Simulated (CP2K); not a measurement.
# SiHCl2F (SMILES F[SiH](Cl)Cl) at GFN2-xTB

Aim: the energy change on altering one bond length of SiHCl2F at GFN2-xTB, from 2 runs. 

The calculation is run with CP2K 2026.2.

2 further runs of the same task are left out: 1 that didn't finish, 1 set aside as unsound or not needed.

## Step 1: Starting point

SiHCl2F: 5 atoms, total charge 0, spin state singlet. SMILES: `F[SiH](Cl)Cl`. Geometry: relaxed at PBE0-D4/def2-TZVP.

Bond lengths: F1–Si2 1.581 Å, Si2–Cl3 2.024 Å, Si2–Cl4 2.024 Å, Si2–H5 1.467 Å. Angles: F1–Si2–Cl3 108.4°, F1–Si2–Cl4 108.4°, Cl3–Si2–Cl4 110.2°, F1–Si2–H5 109.1°, Cl3–Si2–H5 110.4°, Cl4–Si2–H5 110.4°.

## Step 2: A single-point energy at GFN2-xTB

Contents of molecule.inp:

```
&global
   project molecule
   run_type ENERGY
   print_level MEDIUM
&end global

&force_eval
   method Quickstep
   &dft
      &qs
         method XTB
         eps_default 1.0E-10
         &xtb
            gfn_type TBLITE
            &tblite
               method GFN2
            &end tblite
            check_atomic_charges F
         &end xtb
      &end qs
      &poisson
         periodic NONE
         poisson_solver ANALYTIC
      &end poisson
      &scf
         scf_guess ATOMIC
         eps_scf 1.0E-06
         max_scf 150
         added_mos 2
         &diagonalization
            algorithm STANDARD
         &end diagonalization
         &mixing
            method DIRECT_P_MIXING
            alpha 0.4
         &end mixing
         &smear ON
            method FERMI_DIRAC
            electronic_temperature [K] 300
         &end smear
      &end scf
      &print
         &moments
            periodic F
            reference COM
            max_moment 1
         &end moments
         &mo ON
            energies T
            occupation_numbers T
            ndigits 6
            &each
               qs_scf 0
            &end each
            add_last NUMERIC
         &end mo
         &hirshfeld OFF
         &end hirshfeld
      &end print
   &end dft
   &subsys
      &cell
         abc 14.6 15 14.7
         periodic NONE
      &end cell
      &coord
         F      0.035500    -0.682700     1.466900
         Si     0.115700    -0.048400     0.020800
         Cl    -0.511900     1.872300     0.131500
         Cl    -1.092800    -1.108700    -1.208300
         H      1.503300    -0.106100    -0.452400
      &end coord
      &topology
         &center_coordinates
         &end center_coordinates
      &end topology
   &end subsys
&end force_eval
```

The run is started by

```bash
$ OMP_NUM_THREADS=1 cp2k.psmp -i molecule.inp > molecule.out 2>&1
```

Output:

```text
CP2K| version string:                                       CP2K version 2026.2
[...]
 GLOBAL| Method name                                                        CP2K
[...]
 GLOBAL| Run type                                                         ENERGY
[...]
                             - Atoms:                                          5
[...]
                             - Spherical basis functions:                     32
[...]
 Number of electrons:                                                         26
[...]
  *** SCF run converged in    20 steps ***
[...]
  Fermi energy:                                                -0.23382463403504
[...]
 TB_DIPOLE| Moment [Debye]          1.61120747      -0.08241968      -0.51460380
 TB_DIPOLE| Derivative [a.u.]       0.00000000       0.00000000       0.00000000
[...]
 ENERGY| Total FORCE_EVAL ( QS ) energy [hartree]            -16.219640574508958
[...]
```

Run time: 1.2 s. Hardware: 1 thread of Intel Xeon at 2.70GHz, shared host; peak memory 0.19 GiB.

## Step 3: The distorted shape

Contents of qs.inp:

```
&FORCE_EVAL
 METHOD QS
 &DFT
  CHARGE 0
  MULTIPLICITY 1
  &QS
   METHOD XTB
   EPS_DEFAULT 1.0E-10
   &XTB
    GFN_TYPE TBLITE
    &TBLITE
     METHOD GFN2
    &END TBLITE
    CHECK_ATOMIC_CHARGES F
   &END XTB
  &END QS
  &POISSON
   PERIODIC NONE
   POISSON_SOLVER ANALYTIC
  &END POISSON
  &SCF
   SCF_GUESS ATOMIC
   EPS_SCF 1.0E-06
   MAX_SCF 150
   ADDED_MOS 2
   &DIAGONALIZATION
    ALGORITHM STANDARD
   &END DIAGONALIZATION
   &MIXING
    METHOD DIRECT_P_MIXING
    ALPHA 0.4
   &END MIXING
   &SMEAR ON
    METHOD FERMI_DIRAC
    ELECTRONIC_TEMPERATURE [K] 300
   &END SMEAR
  &END SCF
  &PRINT
   &MOMENTS
    PERIODIC F
    REFERENCE COM
    MAX_MOMENT 1
   &END MOMENTS
   &MO ON
    ENERGIES T
    OCCUPATION_NUMBERS T
    NDIGITS 6
    &EACH
     QS_SCF 0
    &END EACH
    ADD_LAST NUMERIC
   &END MO
   &HIRSHFELD OFF
   &END HIRSHFELD
  &END PRINT
 &END DFT
 &SUBSYS
  &CELL
   ABC [angstrom] 15 15 14.7
   PERIODIC NONE
  &END CELL
  &COORD
   F     -0.380816    -0.665389     1.608872
   Si    -0.300616    -0.031089     0.162772
   Cl    -0.928216     1.889611     0.273472
   Cl    -1.509116    -1.091389    -1.066328
   H      1.503300    -0.106100    -0.452400
  &END COORD
  &TOPOLOGY
   &CENTER_COORDINATES
   &END CENTER_COORDINATES
  &END TOPOLOGY
 &END SUBSYS
&END FORCE_EVAL
&GLOBAL
 PROJECT qs
 RUN_TYPE ENERGY
 PRINT_LEVEL MEDIUM
&END GLOBAL
```

The run is started by

```bash
$ OMP_NUM_THREADS=1 cp2k.psmp -i qs.inp -o qs.out
```

Output:

```text
CP2K| version string:                                       CP2K version 2026.2
[...]
 GLOBAL| Method name                                                        CP2K
[...]
 GLOBAL| Run type                                                         ENERGY
[...]
                             - Atoms:                                          5
[...]
                             - Spherical basis functions:                     32
[...]
 Number of electrons:                                                         26
[...]
  *** SCF run converged in    21 steps ***
[...]
  Fermi energy:                                                -0.25675567832727
[...]
 TB_DIPOLE| Moment [Debye]          1.11414493      -0.04385611      -0.38487610
 TB_DIPOLE| Derivative [a.u.]       0.00000000       0.00000000       0.00000000
[...]
 ENERGY| Total FORCE_EVAL ( QS ) energy [hartree]            -16.186392522546960
[...]
```

Run time: 1.2 s. Hardware: 1 thread of Intel Xeon at 2.70GHz, shared host; peak memory 0.19 GiB.

## Step 4: Results

Level: GFN2-xTB.

```
                                                          quantity          value
                                         first shape: total energy   -16.21964 Eh
            first shape: dipole moment (from atomic charges alone)         1.69 D
                                          first shape: HOMO energy      -12.22 eV
                                          first shape: LUMO energy       -5.46 eV
                                        first shape: HOMO–LUMO gap        6.76 eV
                                    first shape: dispersion energy   -9.69 kJ/mol
                                     distorted shape: total energy   -16.18639 Eh
        distorted shape: dipole moment (from atomic charges alone)         1.18 D
                                      distorted shape: HOMO energy      -12.00 eV
                                      distorted shape: LUMO energy       -6.09 eV
                                    distorted shape: HOMO–LUMO gap        5.91 eV
                                distorted shape: dispersion energy  -11.40 kJ/mol
energy change with the Si2–H5 bond stretched from 1.467 to 1.907 Å       0.905 eV
```

In words: With the Si2–H5 bond stretched from 1.467 to 1.907 Å the energy rises by 0.90 eV (87.3 kJ/mol). The first shape isn't relaxed at this level, so the change isn't measured from a minimum. The dipole (first shape) comes from point charges on the atoms alone, without atomic dipoles, so it is partial. The dipole (distorted shape) comes from point charges on the atoms alone, without atomic dipoles, so it is partial.
